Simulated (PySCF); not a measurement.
# C5H5N5NdO2−: ligand-field states

What do calculations give for the ligand-field states of C5H5N5NdO2−?

Programs: PySCF 2.14.0, with routines of our own; each step states its level. All values are computed. Atoms count from 0.

### Step 1. The system as given

18 atoms, charge -1, states of the metal's open shell are computed; geometry from: model geometry, bond lengths from ionic radii.

### Step 2. Ligand-field states: state-averaged CASSCF in water

What the job is given:

```
{"job": {"kind": "lf", "basis": {"metal": "x2c-TZVPall", "ligand": "x2c-SVPall"}, "nevpt": false, "solvent": "water"}, "charge": -1, "metal": "Nd", "open_shell": "f3"}
Nd     0.000000     0.000000     0.000000
O      0.000000     0.000000     2.403000
O      0.000000     0.000000    -2.403000
N      2.503000     0.000000     0.000000
C      3.653000     0.000000     0.000000
H      4.733000     0.000000     0.000000
N      0.773470     2.380494     0.000000
C      1.128839     3.474209     0.000000
H      1.462577     4.501350     0.000000
N     -2.024970     1.471226     0.000000
C     -2.955339     2.147180     0.000000
H     -3.829077     2.781988     0.000000
N     -2.024970    -1.471226     0.000000
C     -2.955339    -2.147180     0.000000
H     -3.829077    -2.781988     0.000000
N      0.773470    -2.380494     0.000000
C      1.128839    -3.474209     0.000000
H      1.462577    -4.501350     0.000000
```

Method: state-averaged CASSCF of the metal f shell, state-interaction spin-orbit coupling.

On the command line:

```console
OMP_NUM_THREADS=1 python lf_run.py task.json out
```

The driver reads the jobs from task.json and runs them one after another.

Log:

```text
basis functions 297, electrons 147, active (3e, 7o)
stage 1: DIIS on the effective Fock matrix, level shift 0.30
cycle   1  E = -10230.2822487268  dE = -1.023e+04  max|g| = 1.995e+00
cycle   2  E = -10233.0971975553  dE = -2.815e+00  max|g| = 1.538e+00
cycle   3  E = -10233.9050232712  dE = -8.078e-01  max|g| = 7.897e-01
cycle   4  E = -10234.0606404375  dE = -1.556e-01  max|g| = 1.626e-01
cycle   5  E = -10234.0533647650  dE =  7.276e-03  max|g| = 2.283e-01
cycle   6  E = -10234.0206474089  dE =  3.272e-02  max|g| = 3.527e-01
cycle   7  E = -10233.9887443155  dE =  3.190e-02  max|g| = 3.834e-01
cycle   8  E = -10233.8880558373  dE =  1.007e-01  max|g| = 5.537e-01
cycle   9  E = -10233.6745824219  dE =  2.135e-01  max|g| = 9.802e-01
cycle  10  E = -10232.7220400640  dE =  9.525e-01  max|g| = 2.121e+00
cycle  11  E = -10231.2471401604  dE =  1.475e+00  max|g| = 2.700e+00
cycle  12  E = -10228.5987333797  dE =  2.648e+00  max|g| = 4.037e+00
cycle  13  E = -10227.5107051212  dE =  1.088e+00  max|g| = 5.060e+00
cycle  14  E = -10227.2675640318  dE =  2.431e-01  max|g| = 5.062e+00
cycle  15  E = -10227.0000296840  dE =  2.675e-01  max|g| = 4.728e+00
stage 2: quasi-Newton rotations from the point of smallest gradient
cycle  17  E = -10234.0964274746  dE = -3.579e-02  max|g| = 5.135e-02
cycle  18  E = -10234.0992404708  dE = -2.813e-03  max|g| = 2.932e-02
cycle  19  E = -10234.1002160870  dE = -9.756e-04  max|g| = 6.509e-03
cycle  20  E = -10234.1002711464  dE = -5.506e-05  max|g| = 1.578e-03
cycle  21  E = -10234.1002781124  dE = -6.966e-06  max|g| = 7.730e-04
cycle  22  E = -10234.1002796385  dE = -1.526e-06  max|g| = 2.683e-04
cycle  23  E = -10234.1002798714  dE = -2.328e-07  max|g| = 9.422e-05
cycle  24  E = -10234.1002799258  dE = -5.442e-08  max|g| = 3.746e-05
cycle  25  E = -10234.1002799305  dE = -4.738e-09  max|g| = 1.814e-05
cycle  26  E = -10234.1002799319  dE = -1.359e-09  max|g| = 1.017e-05
cycle  27  E = -10234.1002799321  dE = -2.292e-10  max|g| = 6.367e-06
converged average energy = -10234.1002799321

 mult deg   label        CASSCF/cm-1   NEVPT2/cm-1
   4   2   4E1''               0.0
   4   1   4A1'              667.5
   4   1   4A2'              671.2
   4   2   4E1''             854.2
   4   2   4E2''             866.1
   4   2   4E1'              868.1
   4   3   4I                871.4
   4   1   4A2''           14113.9
   4   2   4E1'            14424.7
   2   1   2A2''           14426.8
   2   2   2E1'            14466.2
   2   1   2A1'            14501.3
   2   1   2A2'            14505.3
   2   2   2E2''           14571.5
   2   2   2E2'            14708.4
   2   2   2E1''           14788.9
   4   1   4A1''           14792.0
   4   2   4E2''           14941.4
   4   2   4E2'            15228.9
   2   1   2A1''           18729.8
   2   2   2E1'            18780.1
   2   2   2E2''           18950.5
   2   2   2E2'            19325.0
   2   2   2E1''           19750.0
   2   2   2E2'            19936.0
   2   2   2E1''           21045.4
   2   1   2A1'            21673.1
   2   1   2A2'            21680.7
   2   2   2E1''           22100.5
   2   2   2E2'            22323.5
   2   1   2A2''           22389.8
   2   4   2K              22397.6
   4   2   4E2''           22765.0
   4   2   4E2'            22885.7
   4   2   4E1'            23096.8
   4   1   4A1''           23301.5
   4   2   4E1''           23421.9
   2   1   2A1''           25582.3
   2   2   2E1'            25586.5
   2   1   2A2''           25844.3
   2   2   2E1'            26982.0
   2   2   2E2''           27174.3
   2   2   2E2''           33026.9
   2   2   2E1''           33889.0
   2   1   2A2'            34049.7
   2   3   2L              34058.2
   2   2   2E1''           34255.3
   2   2   2E2'            34433.2
   2   2   2E2''           34631.3
   2   2   2E1'            34779.8
   2   1   2A1''           34824.1
   2   2   2E1''           34889.6
   2   1   2A2'            35637.2
   2   1   2A1'            35643.8
   4   2   4E2''           36131.0
   2   2   2E1''           36330.2
   2   2   2E2'            36905.5
   2   2   2E2''           37381.2
   4   2   4E1'            37540.2
   2   2   2E1'            37754.0

spin-orbit levels / cm-1
      0.00  x2  4E1'' 0.84 4A1' 0.06 4A2' 0.06
    609.50  x2  4A1' 0.30 4A2' 0.30 4E1'' 0.29
    720.74  x2  4E1'' 0.41 4I 0.37 4E2'' 0.16
    721.19  x2  4E1' 0.47 4I 0.31 4E2'' 0.19
    723.02  x2  4E2'' 0.38 4I 0.35 4E1' 0.24
   1921.78  x2  4E1'' 0.82 4A1' 0.08 4A2' 0.08
   2417.22  x2  4E1'' 0.34 4A2' 0.23 4A1' 0.23
   2574.14  x2  4I 0.39 4E2'' 0.16 4A1' 0.15
   2631.20  x2  4E1'' 0.40 4E2'' 0.34 4E1' 0.24
   2636.56  x2  4E1' 0.43 4E2'' 0.42 4I 0.15
   2639.61  x2  4I 0.74 4E1' 0.25
   3932.62  x2  4E1'' 0.87 4A2' 0.06 4A1' 0.06
   4427.11  x2  4E1'' 0.31 4A1' 0.27 4A2' 0.26
   4608.65  x2  4I 0.43 4E1'' 0.21 4A2' 0.17
   4682.93  x2  4E2'' 0.47 4E1'' 0.41 4I 0.04
   4705.76  x2  4E1' 0.46 4I 0.38 4E1'' 0.15
   4707.28  x2  4E1' 0.58 4E2'' 0.31 4I 0.11
   4708.92  x2  4I 0.66 4E2'' 0.30 4E1' 0.03
   5997.87  x2  4E1'' 0.99
   6566.22  x2  4A2' 0.43 4A1' 0.43 4E1'' 0.13
   6784.01  x2  4E1'' 0.67 4A1' 0.15 4A2' 0.15
   6859.53  x2  4I 0.49 4E1'' 0.43 4A2' 0.04
   6880.09  x2  4I 0.48 4E2'' 0.36 4E1'' 0.14
   6884.94  x2  4E2'' 0.49 4E1' 0.26 4I 0.22
   6888.15  x2  4E1' 0.47 4E2'' 0.29 4I 0.23
   6890.84  x2  4E1' 0.49 4I 0.43 4E2'' 0.08
  15492.56  x2  4E1' 0.40 4A2'' 0.39 4E2'' 0.13
  15644.69  x2  2E1' 0.40 2A2'' 0.33 4E1' 0.10
  15709.32  x2  2E2'' 0.48 2E1' 0.27 2E1' 0.10
  15853.44  x2  2E2' 0.57 2E2'' 0.19 2E2'' 0.12
```

Run time: 3.2 min. Hardware: 1 thread of Arm Neoverse N1, shared host; peak memory 1.2 GiB.

Key values:

| quantity | value |
| --- | --- |
| spin-orbit constant ζ | 917 cm⁻¹ |

Powder susceptibility:

| T (K) | χT (cm³ K/mol) | μ(eff) |
| --- | --- | --- |
| 2 | 1.236 | 3.14 |
| 5 | 1.239 | 3.15 |
| 10 | 1.244 | 3.15 |
| 20 | 1.254 | 3.17 |
| 30 | 1.264 | 3.18 |
| 50 | 1.284 | 3.20 |
| 75 | 1.309 | 3.23 |
| 100 | 1.334 | 3.27 |
| 150 | 1.384 | 3.33 |
| 200 | 1.433 | 3.39 |
| 250 | 1.481 | 3.44 |
| 300 | 1.524 | 3.49 |

The fields below are evaluated on a grid from the run's orbitals.

The spin density lies nearest to Nd0 99 %.

### Step 3. Ligand-field states: state-averaged CASSCF (solvent toluene) in toluene

The job, as its differences from that of step 2:

```diff
@@ -1,2 +1,2 @@
-{"job": {"kind": "lf", "basis": {"metal": "x2c-TZVPall", "ligand": "x2c-SVPall"}, "nevpt": false, "solvent": "water"}, "charge": -1, "metal": "Nd", "open_shell": "f3"}
+{"job": {"kind": "lf", "basis": {"metal": "x2c-TZVPall", "ligand": "x2c-SVPall"}, "nevpt": false, "solvent": "toluene"}, "charge": -1, "metal": "Nd", "open_shell": "f3"}
 Nd     0.000000     0.000000     0.000000
```

Method: state-averaged CASSCF of the metal f shell, state-interaction spin-orbit coupling.

Log:

```text
basis functions 297, electrons 147, active (3e, 7o)
stage 1: DIIS on the effective Fock matrix, level shift 0.30
cycle   1  E = -10229.9143488096  dE = -1.023e+04  max|g| = 2.023e+00
cycle   2  E = -10232.7862365892  dE = -2.872e+00  max|g| = 1.593e+00
cycle   3  E = -10233.6998453032  dE = -9.136e-01  max|g| = 8.413e-01
cycle   4  E = -10233.8925236939  dE = -1.927e-01  max|g| = 1.702e-01
cycle   5  E = -10233.8714829211  dE =  2.104e-02  max|g| = 2.591e-01
cycle   6  E = -10233.7782144724  dE =  9.327e-02  max|g| = 4.943e-01
cycle   7  E = -10233.5010899774  dE =  2.771e-01  max|g| = 9.508e-01
cycle   8  E = -10233.0954117911  dE =  4.057e-01  max|g| = 1.524e+00
cycle   9  E = -10231.2867072584  dE =  1.809e+00  max|g| = 2.727e+00
cycle  10  E = -10228.4425889771  dE =  2.844e+00  max|g| = 4.298e+00
cycle  11  E = -10226.8690994131  dE =  1.573e+00  max|g| = 5.287e+00
cycle  12  E = -10226.3215377453  dE =  5.476e-01  max|g| = 5.167e+00
cycle  13  E = -10226.0257092091  dE =  2.958e-01  max|g| = 4.891e+00
cycle  14  E = -10225.3235861240  dE =  7.021e-01  max|g| = 4.436e+00
cycle  15  E = -10222.7699400571  dE =  2.554e+00  max|g| = 5.891e+00
stage 2: quasi-Newton rotations from the point of smallest gradient
cycle  17  E = -10233.9362479300  dE = -4.372e-02  max|g| = 6.463e-02
cycle  18  E = -10233.9397715270  dE = -3.524e-03  max|g| = 4.088e-02
cycle  19  E = -10233.9416286389  dE = -1.857e-03  max|g| = 7.421e-03
cycle  20  E = -10233.9417106636  dE = -8.202e-05  max|g| = 2.383e-03
cycle  21  E = -10233.9417256525  dE = -1.499e-05  max|g| = 1.276e-03
cycle  22  E = -10233.9417292763  dE = -3.624e-06  max|g| = 4.923e-04
cycle  23  E = -10233.9417299815  dE = -7.051e-07  max|g| = 1.820e-04
cycle  24  E = -10233.9417301274  dE = -1.459e-07  max|g| = 6.465e-05
cycle  25  E = -10233.9417301418  dE = -1.438e-08  max|g| = 4.881e-05
cycle  26  E = -10233.9417301472  dE = -5.479e-09  max|g| = 1.764e-05
cycle  27  E = -10233.9417301482  dE = -1.015e-09  max|g| = 8.467e-06
converged average energy = -10233.9417301482

 mult deg   label        CASSCF/cm-1   NEVPT2/cm-1
   4   2   4E1''               0.0
   4   1   4A1'              713.2
   4   1   4A2'              717.0
   4   2   4E1''             941.5
   4   2   4E2'              985.9
   4   2   4E2''            1001.0
   4   2   4E1'             1014.3
   4   1   4A1''            1021.2
   4   1   4A2''           14087.1
   4   2   4E1'            14413.7
   2   1   2A2''           14492.0
   2   2   2E1'            14528.9
   2   1   2A1'            14597.7
   2   1   2A2'            14601.7
   2   2   2E2''           14630.1
   2   2   2E2'            14768.2
   4   1   4A1''           14847.6
   2   2   2E1''           14867.7
   4   2   4E2''           14954.8
   4   2   4E2'            15362.6
   2   1   2A1''           18709.7
   2   2   2E1'            18770.1
   2   2   2E2''           18982.1
   2   2   2E2'            19437.2
   2   2   2E2'            19716.5
   2   2   2E1''           19959.3
   2   2   2E1''           20954.8
   2   1   2A1'            21682.3
   2   1   2A2'            21690.2
   2   2   2E1''           22192.8
   2   2   2E2'            22477.1
   2   2   2E2''           22603.0
   2   2   2E1'            22642.1
   2   1   2A2''           22648.6
   4   2   4E2''           22905.8
   4   2   4E2'            23098.3
   4   2   4E1'            23162.0
   4   1   4A1''           23347.0
   4   2   4E1''           23526.3
   2   1   2A1''           25481.1
   2   2   2E1'            25489.1
   2   1   2A2''           25786.8
   2   2   2E1'            27151.7
   2   2   2E2''           27387.5
   2   2   2E2''           32577.7
   2   2   2E1''           33707.9
   2   2   2E2'            33807.0
   2   1   2A2'            33952.0
   2   1   2A1'            33961.2
   2   2   2E1''           34174.8
   2   2   2E2'            34392.9
   2   2   2E2''           34637.4
   2   4   2L              34818.2
   2   1   2A1''           34872.6
   2   1   2A2'            35746.6
   2   1   2A1'            35752.6
   4   2   4E2''           35998.1
   2   2   2E1''           36575.5
   2   2   2E2'            37248.6
   4   2   4E1'            37779.7

spin-orbit levels / cm-1
      0.00  x2  4E1'' 0.85 4A1' 0.06 4A2' 0.06
    665.15  x2  4A1' 0.31 4A2' 0.31 4E1'' 0.28
    818.44  x2  4E1'' 0.42 4E2' 0.37 4E2'' 0.16
    845.02  x2  4E2'' 0.38 4E2' 0.29 4E1' 0.24
    854.90  x2  4E1' 0.48 4A1'' 0.31 4E2'' 0.19
   1920.08  x2  4E1'' 0.82 4A1' 0.08 4A2' 0.08
   2467.07  x2  4E1'' 0.34 4A2' 0.23 4A1' 0.23
   2657.80  x2  4E2' 0.39 4E1'' 0.16 4E2'' 0.15
   2739.34  x2  4E1'' 0.40 4E2'' 0.34 4E1' 0.23
   2763.27  x2  4E2' 0.43 4A1'' 0.31 4E1' 0.25
   2768.63  x2  4E1' 0.43 4E2'' 0.42 4A1'' 0.15
   3925.46  x2  4E1'' 0.87 4A2' 0.06 4A1' 0.06
   4466.84  x2  4E1'' 0.30 4A1' 0.27 4A2' 0.27
   4681.15  x2  4E2' 0.42 4E1'' 0.22 4A2' 0.17
   4780.29  x2  4E2'' 0.47 4E1'' 0.41 4E2' 0.05
   4820.90  x2  4E1' 0.46 4E2' 0.38 4E1'' 0.15
   4835.99  x2  4A1'' 0.43 4E2'' 0.31 4E2' 0.23
   4840.74  x2  4E1' 0.58 4E2'' 0.31 4A1'' 0.11
   5983.06  x2  4E1'' 0.99
   6593.02  x2  4A2' 0.43 4A1' 0.43 4E1'' 0.12
   6844.93  x2  4E1'' 0.68 4A1' 0.15 4A2' 0.15
   6945.73  x2  4E2' 0.50 4E1'' 0.42 4A2' 0.03
   6986.41  x2  4E2' 0.48 4E2'' 0.37 4E1'' 0.14
   7006.68  x2  4E2'' 0.49 4E1' 0.27 4E2' 0.22
   7020.22  x2  4E1' 0.47 4E2'' 0.29 4A1'' 0.19
   7027.99  x2  4E1' 0.49 4A1'' 0.43 4E2'' 0.08
  15472.21  x2  4E1' 0.42 4A2'' 0.40 4E2'' 0.12
  15669.47  x2  2E1' 0.40 2A2'' 0.33 2A1'' 0.09
  15738.06  x2  2E2'' 0.48 2E1' 0.26 2E1' 0.11
  15897.51  x2  2E2' 0.58 2E2'' 0.18 2E2'' 0.12
```

Wall time 3.3 min (1 thread of Arm Neoverse N1, shared host); peak memory 0.81 GiB.

From this job:

| quantity | value |
| --- | --- |
| spin-orbit constant ζ | 917 cm⁻¹ |

Powder susceptibility:

| T (K) | χT (cm³ K/mol) | μ(eff) |
| --- | --- | --- |
| 2 | 1.231 | 3.14 |
| 20 | 1.248 | 3.16 |
| 100 | 1.324 | 3.25 |
| 300 | 1.504 | 3.47 |

### Step 4. Ligand field across the series

From the CASSCF states (cm⁻¹; the spread is that of the fitted one-electron ligand-field levels):

| step | setting | ground state | next state | orbital spread | ζ | μ(eff), 300 K |
| --- | --- | --- | --- | --- | --- | --- |
| 2 | as given | 4E1'' | 4A1' at 668 | 2630 | 917 | 3.49 |
| 3 | solvent toluene | 4E1'' | 4A1' at 713 | 3108 | 917 | 3.47 |

### Step 5. Summary of results

| quantity | value |
| --- | --- |
| spin-orbit constant ζ (step 2, state-averaged CASSCF in water) | 917 cm⁻¹ |
| ground multiplicity, μ(eff) at 300 K (step 2, 7 donors at 2.40 to 2.50 Å) | 4, 3.49 μB |
| ground multiplicity, μ(eff) at 300 K (step 3, 7 donors at 2.40 to 2.50 Å) | 4, 3.47 μB |

**Reading.** In step 2, χT goes from 1.24 at 2 K to 1.52 cm³ K/mol at 300 K, as higher levels fill or mix in. The spread of the ligand-field levels runs from 2630 cm⁻¹ (as given) to 3108 cm⁻¹ (solvent toluene); μ(eff) at 300 K: 3.47 to 3.49 μB.
